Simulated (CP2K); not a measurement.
# CH6N2O2Si (SMILES N[Si]1(O)NCO1): MNDOD

What is the vertical electron affinity of CH6N2O2Si at MNDOD? 

The calculation is run with CP2K 2026.2.

3 further runs of the same task are left out: 3 that didn't finish.

## 1. The molecule

The species is CH6N2O2Si (12 atoms), meant as a singlet with charge 0. SMILES: `N[Si]1(O)NCO1`. Geometry: a rough force-field guess. This is one conformer, not always the lowest.

Bond lengths: N1–Si2 1.662 Å, Si2–O3 1.580 Å, Si2–N4 1.667 Å, N4–C5 1.521 Å, Si2–O6 1.631 Å, C5–O6 1.477 Å, N1–H7 0.977 Å, N1–H8 1.033 Å, O3–H9 1.021 Å, N4–H10 0.947 Å, C5–H11 1.091 Å, C5–H12 1.101 Å. Some angles: N1–Si2–O3 114.2°, N1–Si2–N4 107.8°, N1–Si2–O6 119.3°, O3–Si2–N4 107.4°, O3–Si2–O6 118.9°, N4–Si2–O6 82.8°, Si2–N4–C5 89.0°, N4–C5–O6 93.4°, Si2–O6–C5 91.9°, Si2–N1–H7 108.0°.

## 2. Energy and gradient at MNDOD

qs.inp reads:

```
&GLOBAL
    PROJECT qs
    RUN_TYPE ENERGY_FORCE
    PRINT_LEVEL MEDIUM
&END

&FORCE_EVAL
    METHOD QUICKSTEP
    &DFT
        ! Quickstep
        &QS
            METHOD MNDOD
            EPS_DEFAULT 1.0E-10
            &SE
                &COULOMB
                    CUTOFF [angstrom] 50
                    RC_RANGE [angstrom] 0
                &END
                &EXCHANGE
                    CUTOFF [angstrom] 50
                    RC_RANGE [angstrom] 0
                &END
            &END
        &END
        &POISSON
            PERIODIC NONE
            POISSON_SOLVER ANALYTIC
        &END
        ! SCF settings
        &SCF
            SCF_GUESS ATOMIC
            EPS_SCF 1.0E-06
            MAX_SCF 80
            &DIAGONALIZATION
                ALGORITHM STANDARD
            &END
            &MIXING
                METHOD DIRECT_P_MIXING
                ALPHA 0.4
            &END
        &END
        &PRINT
            &MOMENTS
                PERIODIC F
                REFERENCE COM
                MAX_MOMENT 1
            &END
            &MO ON
                ENERGIES T
                OCCUPATION_NUMBERS T
                NDIGITS 6
                &EACH
                    QS_SCF 0
                &END
                ADD_LAST NUMERIC
            &END
            &HIRSHFELD OFF
            &END
        &END
    &END
    &SUBSYS
        ! vacuum box
        &CELL
            ABC 19.3 20.3 19.8
            PERIODIC NONE
        &END
        &COORD
            SCALED T
            N    0.48271244   0.42333251   0.51587374
            Si   0.51327202   0.49945567   0.50747475
            O    0.58408549   0.51202709   0.54535859
            N    0.52701813   0.51287931   0.42548485
            C    0.46330829   0.55697783   0.42433838
            O    0.45903368   0.56049015   0.49871212
            H    0.51357254   0.39355419   0.49146465
            H    0.43733420   0.42483498   0.48822727
            H    0.58471762   0.50510099   0.59644444
            H    0.56840674   0.53777094   0.42263636
            H    0.41528238   0.53715517   0.40355556
            H    0.47418912   0.60644581   0.40414646
        &END
    &END
    ! extra output
    &PRINT
        &FORCES ON
        &END
    &END
&END
```

Command:

```sh
$ OMP_NUM_THREADS=1 cp2k.psmp -i qs.inp -o qs.out
```

What it wrote:

```text
CP2K| version string:                                       CP2K version 2026.2
[...]
 GLOBAL| Method name                                                        CP2K
[...]
 GLOBAL| Run type                                                   ENERGY_FORCE
[...]
                             - Atoms:                                         12
[...]
                             - Spherical basis functions:                     35
[...]
 Number of electrons:                                                         36
[...]
     1 P_Mix/Diag. 0.40E+00    0.0     0.79386945       -39.4233570227 -3.94E+01
[...]
    16 DIIS/Diag.  0.15E-06    0.0     0.00000047       -49.8959049900 -2.95E-11
  *** SCF run converged in    16 steps ***
  Core-core repulsion energy [eV]:                           3325.46599769636350
  Core Hamiltonian energy [eV]:                             -2259.14106180995623
  Two-electron integral energy [eV]:                        -4848.12311887899614
  Electronic energy [eV]:                                   -4683.20262124945384
  Total energy [eV]:                                        -1357.73662355309102
  Atomic reference energy [eV]:                              1355.25210029404161
  Heat of formation [kcal/mol]:                               -57.29447199420357
[...]
 SE_DIPOLE| Moment [Debye]          0.05263902      -0.05492435      -0.02252350
 SE_DIPOLE| Derivative [a.u.]       0.00000000       0.00000000       0.00000000
 ENERGY| Total FORCE_EVAL ( QS ) energy [hartree]            -49.895904989998158
 FORCES| Atomic forces [hartree/bohr]
 FORCES|   Atom     x               y               z               |f|
 FORCES|      1 -6.95736734E-02 -5.16831177E-02  1.05598819E-02   8.73106625E-02
 FORCES|      2  8.81819090E-03 -4.25344021E-02  7.57734354E-02   8.73415672E-02
 FORCES|      3  9.02615449E-02  9.28593576E-03  1.44675708E-01   1.70775981E-01
 FORCES|      4 -3.48176573E-02 -9.84095481E-04 -1.24817955E-01   1.29586880E-01
 FORCES|      5  1.98958681E-02  2.32809014E-02  2.41981802E-02   3.90307297E-02
 FORCES|      6 -9.19236484E-02  8.23332994E-02 -1.17388790E-02   1.23961811E-01
 FORCES|      7  1.98283982E-02 -4.31268360E-02 -8.31388714E-03   4.81893150E-02
 FORCES|      8 -6.74894029E-03 -2.47300885E-02  1.33479508E-02   2.89014405E-02
 FORCES|      9  1.44437966E-02  1.02118505E-02 -5.54086374E-02   5.81637537E-02
 FORCES|     10  6.32461306E-02  3.67551638E-02 -4.39386457E-02   8.53324070E-02
 FORCES|     11 -1.05578267E-02 -1.05199158E-02 -1.40888930E-02   2.05093452E-02
 FORCES|     12 -2.87218324E-03  1.17113047E-02 -1.02482591E-02   1.58250090E-02
 FORCES| Sum    -5.13478149E-16 -1.07552856E-15  6.38378239E-16
[...]
```

Wall time 0.46 s (1 thread of Arm Neoverse N1, shared host); peak memory 0.14 GiB.

## 3. The doublet anion

qs.inp reads:

```
&FORCE_EVAL
 METHOD Quickstep
 &DFT
  CHARGE -1
  MULTIPLICITY 2
  UKS T
  &QS
   METHOD MNDOD
   EPS_DEFAULT 1.0E-10
   &SE
    &COULOMB
     CUTOFF [angstrom] 50
     RC_RANGE [angstrom] 0
    &END
    &EXCHANGE
     CUTOFF [angstrom] 50
     RC_RANGE [angstrom] 0
    &END
   &END
  &END
  &POISSON
   PERIODIC NONE
   POISSON_SOLVER ANALYTIC
  &END
  &SCF
   SCF_GUESS ATOMIC
   EPS_SCF 1.0E-06
   MAX_SCF 30
   &OT ON
    MINIMIZER DIIS
    PRECONDITIONER FULL_ALL
   &END
   &OUTER_SCF
    EPS_SCF 1.0E-06
    MAX_SCF 10
   &END
  &END
  &PRINT
   &MOMENTS
    PERIODIC F
    REFERENCE COM
    MAX_MOMENT 1
   &END
   &MO_CUBES
    NLUMO 1
    NHOMO -1
    WRITE_CUBE F
   &END
   &HIRSHFELD OFF
   &END
  &END
 &END
 &SUBSYS
  &CELL
   ABC [angstrom] 19.3 20.3 19.8
   PERIODIC NONE
  &END
  &COORD
   SCALED T
   N    0.48271244   0.42333251   0.51587374
   Si   0.51327202   0.49945567   0.50747475
   O    0.58408549   0.51202709   0.54535859
   N    0.52701813   0.51287931   0.42548485
   C    0.46330829   0.55697783   0.42433838
   O    0.45903368   0.56049015   0.49871212
   H    0.51357254   0.39355419   0.49146465
   H    0.43733420   0.42483498   0.48822727
   H    0.58471762   0.50510099   0.59644444
   H    0.56840674   0.53777094   0.42263636
   H    0.41528238   0.53715517   0.40355556
   H    0.47418912   0.60644581   0.40414646
  &END
 &END
 &PRINT
  &FORCES ON
  &END
 &END
&END

&GLOBAL
 PROJECT_NAME qs
 RUN_TYPE ENERGY_FORCE
 PRINT_LEVEL MEDIUM
&END
```

Command:

```sh
$ OMP_NUM_THREADS=1 cp2k.psmp -i qs.inp -o qs.out
```

What it wrote:

```text
CP2K| version string:                                       CP2K version 2026.2
[...]
 GLOBAL| Method name                                                        CP2K
[...]
 GLOBAL| Run type                                                   ENERGY_FORCE
[...]
                             - Atoms:                                         12
[...]
                             - Spherical basis functions:                     35
[...]
 Number of electrons:                                                         19
[...]
     1 OT DIIS     0.15E+00    0.0     0.17977674       -40.5569566178 -4.06E+01
[...]
    29 OT DIIS     0.15E+00    0.0     0.00000043       -49.8427970140 -2.57E-09
  *** SCF run converged in    29 steps ***
  Core-core repulsion energy [eV]:                           3325.46599769636350
  Core Hamiltonian energy [eV]:                             -2276.56983612220347
  Two-electron integral energy [eV]:                        -4810.37528721324816
  Electronic energy [eV]:                                   -4681.75747972882800
  Total energy [eV]:                                        -1356.29148203246427
  Atomic reference energy [eV]:                              1355.25210029404161
  Heat of formation [kcal/mol]:                               -23.96871419353534
[...]
 SE_DIPOLE| Moment [Debye]         -0.89583584      -0.33003666       1.06078651
 SE_DIPOLE| Derivative [a.u.]       0.00000000       0.00000000       0.00000000
 *** WARNING in qs_scf_post_se.F:140 :: Printing of MO cube files not ***
 *** implemented for Semi-Empirical method.                           ***
 ENERGY| Total FORCE_EVAL ( QS ) energy [hartree]            -49.842797014054412
 FORCES| Atomic forces [hartree/bohr]
 FORCES|   Atom     x               y               z               |f|
 FORCES|      1 -6.44945461E-02 -8.19919821E-02  7.93473519E-03   1.04619270E-01
 FORCES|      2 -3.48637736E-02 -3.17638309E-02  1.44791977E-01   1.52279809E-01
 FORCES|      3  1.49326814E-01  1.36971946E-02  1.38801839E-01   2.04333210E-01
 FORCES|      4 -3.12246332E-02 -6.58695679E-03 -1.40963325E-01   1.44530360E-01
 FORCES|      5  1.53053461E-02  3.13797935E-02  1.73364078E-02   3.89807144E-02
 FORCES|      6 -9.74761018E-02  9.75331184E-02 -2.91673505E-02   1.40943371E-01
 FORCES|      7  1.96478473E-02 -5.20663977E-02 -1.66006400E-02   5.80734786E-02
 FORCES|      8 -5.73973216E-03 -2.12242897E-02  9.06071683E-03   2.37804876E-02
 FORCES|      9  9.22529663E-04  9.32444524E-03 -6.15199734E-02   6.22294421E-02
 FORCES|     10  6.05418132E-02  3.92881690E-02 -3.85392856E-02   8.18177725E-02
 FORCES|     11 -9.52005849E-03 -9.53116740E-03 -1.62026820E-02   2.10713448E-02
 FORCES|     12 -2.42550462E-03  1.19419038E-02 -1.49324189E-02   1.92735382E-02
 FORCES| Sum    -1.91513472E-15  1.80411242E-16 -1.16573418E-15
[...]
```

Wall time 1.9 s (1 thread of Arm Neoverse N1, shared host); peak memory 0.14 GiB.

## 4. What came out

Level: MNDOD.

| quantity | value |
| --- | --- |
| singlet CH6N2O2Si: total energy | -49.89590 Eh |
| singlet CH6N2O2Si: dipole moment | 0.08 D |
| singlet CH6N2O2Si: HOMO energy | -11.02 eV |
| singlet CH6N2O2Si: heat of formation at this unrelaxed shape | -57.3 kcal/mol |
| singlet CH6N2O2Si: largest force on an atom | 8.782 eV/Å |
| doublet anion: total energy | -49.84280 Eh |
| doublet anion: heat of formation at this unrelaxed shape | -24.0 kcal/mol |
| doublet anion: largest force on an atom | 10.507 eV/Å |
| vertical electron affinity (to the doublet anion) | -1.445 eV |

What this shows: The anion lies 1.45 eV (139 kJ/mol) above the neutral: the electron isn't bound at this level. 
